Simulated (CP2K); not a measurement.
**[AlF4]− (fluoroaluminate) at PM6**

Aim: the energy change on altering one bond length of [AlF4]− (fluoroaluminate) at PM6, from 2 runs. 

The calculation is run with CP2K 2026.2.

5 further runs of the same task are left out: 2 that didn't finish, 3 set aside as unsound or not needed.

## 1. The structure to begin with

[AlF4]− has 5 atoms, charge -1, and is taken as a singlet. As SMILES, `[F][Al-]([F])([F])[F]`. Geometry: relaxed at PBE0-D4/def2-TZVPD.

Bond lengths: F1–Al2 1.689 Å, Al2–F3 1.689 Å, Al2–F4 1.689 Å, Al2–F5 1.689 Å. Angles: F1–Al2–F3 109.5°, F1–Al2–F4 109.5°, F1–Al2–F5 109.5°, F3–Al2–F4 109.5°, F3–Al2–F5 109.5°, F4–Al2–F5 109.5°.

## 2. Energy and gradient at PM6

mol.inp

```
&FORCE_EVAL
  METHOD Quickstep
  &DFT
    CHARGE -1
    # Quickstep
    &QS
      METHOD PM6
      EPS_DEFAULT 1.0E-10
      &SE
        &COULOMB
          CUTOFF [angstrom] 50
          RC_RANGE [angstrom] 0
        &END
        &EXCHANGE
          CUTOFF [angstrom] 50
          RC_RANGE [angstrom] 0
        &END
      &END
    &END
    &POISSON
      PERIODIC NONE
      POISSON_SOLVER ANALYTIC
    &END
    # SCF settings
    &SCF
      SCF_GUESS ATOMIC
      EPS_SCF 1.0E-06
      MAX_SCF 100
      ADDED_MOS 4
      &DIAGONALIZATION
        ALGORITHM STANDARD
      &END
      &MIXING
        METHOD DIRECT_P_MIXING
        ALPHA 0.4
      &END
    &END
    &PRINT
      &MOMENTS
        PERIODIC F
        REFERENCE COM
        MAX_MOMENT 1
      &END
      &MO ON
        ENERGIES T
        OCCUPATION_NUMBERS T
        NDIGITS 6
        &EACH
          QS_SCF 0
        &END
        ADD_LAST NUMERIC
      &END
      &HIRSHFELD OFF
      &END
    &END
  &END
  # structure
  &SUBSYS
    # box in angstrom
    &CELL
      ABC 12.8 12.4 12.5
      PERIODIC NONE
    &END
    &COORD
      SCALED T
      F    0.48945703   0.49943952   0.59964000
      Al   0.49738672   0.52314919   0.46684000
      F    0.39246484   0.59539113   0.42714400
      F    0.50008203   0.40460887   0.40036000
      F    0.60753516   0.59315726   0.44021600
    &END
  &END
  # extra output
  &PRINT
    &FORCES ON
    &END
  &END
&END

&GLOBAL
  PROJECT mol
  RUN_TYPE ENERGY_FORCE
  PRINT_LEVEL MEDIUM
&END
```

On the command line:

```bash
$ OMP_NUM_THREADS=1 cp2k.psmp mol.inp > mol.out
```

Standard output, shortened:

```text
CP2K| version string:                                       CP2K version 2026.2
[...]
 GLOBAL| Method name                                                        CP2K
[...]
 GLOBAL| Run type                                                   ENERGY_FORCE
[...]
                             - Atoms:                                          5
[...]
                             - Spherical basis functions:                     25
[...]
 Number of electrons:                                                         32
[...]
     1 P_Mix/Diag. 0.40E+00    0.0     0.66568037       -67.2102242885 -6.72E+01
[...]
    17 DIIS/Diag.  0.96E-07    0.0     0.00000010       -71.5563437415 -1.15E-12
  *** SCF run converged in    17 steps ***
  Core-core repulsion energy [eV]:                           1946.69059299943524
  Core Hamiltonian energy [eV]:                             -3390.02220788828254
  Two-electron integral energy [eV]:                        -1007.63104406723573
  Electronic energy [eV]:                                   -3893.83772992190052
  Total energy [eV]:                                        -1947.14713692246528
  Atomic reference energy [eV]:                              1927.41596482960790
  Heat of formation [kcal/mol]:                              -455.01167387725854
[...]
 SE_DIPOLE| Moment [Debye]         -0.00034984      -0.00011212       0.00002885
 SE_DIPOLE| Derivative [a.u.]       0.00000000       0.00000000       0.00000000
 ENERGY| Total FORCE_EVAL ( QS ) energy [hartree]            -71.556343741530128
 FORCES| Atomic forces [hartree/bohr]
 FORCES|   Atom     x               y               z               |f|
 FORCES|      1  7.03589982E-04  2.03572422E-03 -1.15000283E-02   1.16999942E-02
 FORCES|      2 -2.16118838E-05 -1.59001561E-05  4.07461350E-06   2.71383670E-05
 FORCES|      3  9.30035504E-03 -6.20409537E-03  3.43647215E-03   1.16960140E-02
 FORCES|      4 -2.38256209E-04  1.01854703E-02  5.75919076E-03   1.17033692E-02
 FORCES|      5 -9.74407693E-03 -6.00119901E-03  2.30029081E-03   1.16727359E-02
 FORCES| Sum    -1.52655666E-16  1.36002321E-15  3.60822483E-16
 FORCES| Total atomic force                                       1.41533026E-15
[...]
```

It took 0.28 s on 1 thread of Arm Neoverse V1, shared host.

## 3. The distorted shape at the same level

run.inp

```
&GLOBAL
   PROJECT_NAME run
   RUN_TYPE ENERGY_FORCE
   PRINT_LEVEL MEDIUM
&END GLOBAL

&FORCE_EVAL
   METHOD QUICKSTEP
   &DFT
      CHARGE -1
      ! Quickstep
      &QS
         METHOD PM6
         EPS_DEFAULT 1.0E-10
         &SE
            &COULOMB
               CUTOFF [angstrom] 50
               RC_RANGE [angstrom] 0
            &END COULOMB
            &EXCHANGE
               CUTOFF [angstrom] 50
               RC_RANGE [angstrom] 0
            &END EXCHANGE
         &END SE
      &END QS
      ! no periodic images
      &POISSON
         PERIODIC NONE
         POISSON_SOLVER ANALYTIC
      &END POISSON
      ! self-consistent field
      &SCF
         SCF_GUESS ATOMIC
         EPS_SCF 1.0E-06
         MAX_SCF 100
         ADDED_MOS 4
         &DIAGONALIZATION
            ALGORITHM STANDARD
         &END DIAGONALIZATION
         &MIXING
            METHOD DIRECT_P_MIXING
            ALPHA 0.4
         &END MIXING
      &END SCF
      ! extra output
      &PRINT
         &MOMENTS
            PERIODIC F
            REFERENCE COM
            MAX_MOMENT 1
         &END MOMENTS
         &MO ON
            ENERGIES T
            OCCUPATION_NUMBERS T
            NDIGITS 6
            &EACH
               QS_SCF 0
            &END EACH
            ADD_LAST NUMERIC
         &END MO
         &HIRSHFELD OFF
         &END HIRSHFELD
      &END PRINT
   &END DFT
   ! structure
   &SUBSYS
      ! box in angstrom
      &CELL
         ABC 14.2 13.2 12.5
         PERIODIC NONE
      &END CELL
      &COORD
         SCALED T
         F    0.44085137   0.46763966   0.59964000
         Al   0.44799926   0.48991239   0.46684000
         F    0.35342180   0.55777602   0.42714400
         F    0.45042884   0.37855633   0.40036000
         F    0.64657820   0.62144367   0.41359160
      &END COORD
   &END SUBSYS
   &PRINT
      &FORCES ON
      &END FORCES
   &END PRINT
&END FORCE_EVAL
```

On the command line:

```bash
$ OMP_NUM_THREADS=1 cp2k.psmp -i run.inp > run.out 2>&1
```

Standard output, shortened:

```text
CP2K| version string:                                       CP2K version 2026.2
[...]
 GLOBAL| Method name                                                        CP2K
[...]
 GLOBAL| Run type                                                   ENERGY_FORCE
[...]
                             - Atoms:                                          5
[...]
                             - Spherical basis functions:                     25
[...]
 Number of electrons:                                                         32
[...]
     1 P_Mix/Diag. 0.40E+00    0.0     0.72041160       -67.4003829049 -6.74E+01
[...]
    17 DIIS/Diag.  0.49E-06    0.0     0.00000087       -71.3935015539 -8.00E-12
  *** SCF run converged in    17 steps ***
  Core-core repulsion energy [eV]:                           1666.97525410513958
  Core Hamiltonian energy [eV]:                             -3401.49863634686199
  Two-electron integral energy [eV]:                         -416.38518681084724
  Electronic energy [eV]:                                   -3609.69122975228584
  Total energy [eV]:                                        -1942.71597564714625
  Atomic reference energy [eV]:                              1927.41596482960790
  Heat of formation [kcal/mol]:                              -352.82665924080811
[...]
 SE_DIPOLE| Moment [Debye]          8.25907669       5.08533889      -1.94956404
 SE_DIPOLE| Derivative [a.u.]       0.00000000       0.00000000       0.00000000
 ENERGY| Total FORCE_EVAL ( QS ) energy [hartree]            -71.393501553913453
 FORCES| Atomic forces [hartree/bohr]
 FORCES|   Atom     x               y               z               |f|
 FORCES|      1  1.26755208E-02  1.31959356E-02 -4.11029837E-02   4.49917416E-02
 FORCES|      2 -5.41158840E-02 -3.33213466E-02  1.27725783E-02   6.48226796E-02
 FORCES|      3  4.15927256E-02 -1.45174102E-02  9.12409516E-03   4.49884334E-02
 FORCES|      4  9.50739831E-03  4.05907322E-02  1.69261142E-02   4.49943497E-02
 FORCES|      5 -9.65976083E-03 -5.94791105E-03  2.28019601E-03   1.15709947E-02
 FORCES| Sum     1.45716772E-16 -1.38777878E-17 -7.07767178E-16
 FORCES| Total atomic force                                       7.22745010E-16
[...]
```

Wall time 0.28 s (1 thread of Arm Neoverse V1, shared host).

## 4. What came out

At PM6:

```
                                                          quantity            value
                                         first shape: total energy     -71.55634 Eh
                                          first shape: HOMO energy         -8.46 eV
                                          first shape: LUMO energy          7.17 eV
                                        first shape: HOMO–LUMO gap         15.63 eV
            first shape: heat of formation at this unrelaxed shape  -455.0 kcal/mol
                             first shape: largest force on an atom       0.602 eV/Å
                                     distorted shape: total energy     -71.39350 Eh
                                      distorted shape: HOMO energy         -4.56 eV
                                      distorted shape: LUMO energy          2.89 eV
                                    distorted shape: HOMO–LUMO gap          7.45 eV
        distorted shape: heat of formation at this unrelaxed shape  -352.8 kcal/mol
                         distorted shape: largest force on an atom       3.333 eV/Å
energy change with the Al2–F5 bond stretched from 1.689 to 3.378 Å         4.431 eV
```

**Reading.** With the Al2–F5 bond stretched from 1.689 to 3.378 Å the energy rises by 4.43 eV (428 kJ/mol). The first shape isn't relaxed at this level, so the change isn't measured from a minimum. The largest force (first shape) is 0.60 eV/Å: the shape isn't a stationary point for this species at this level.
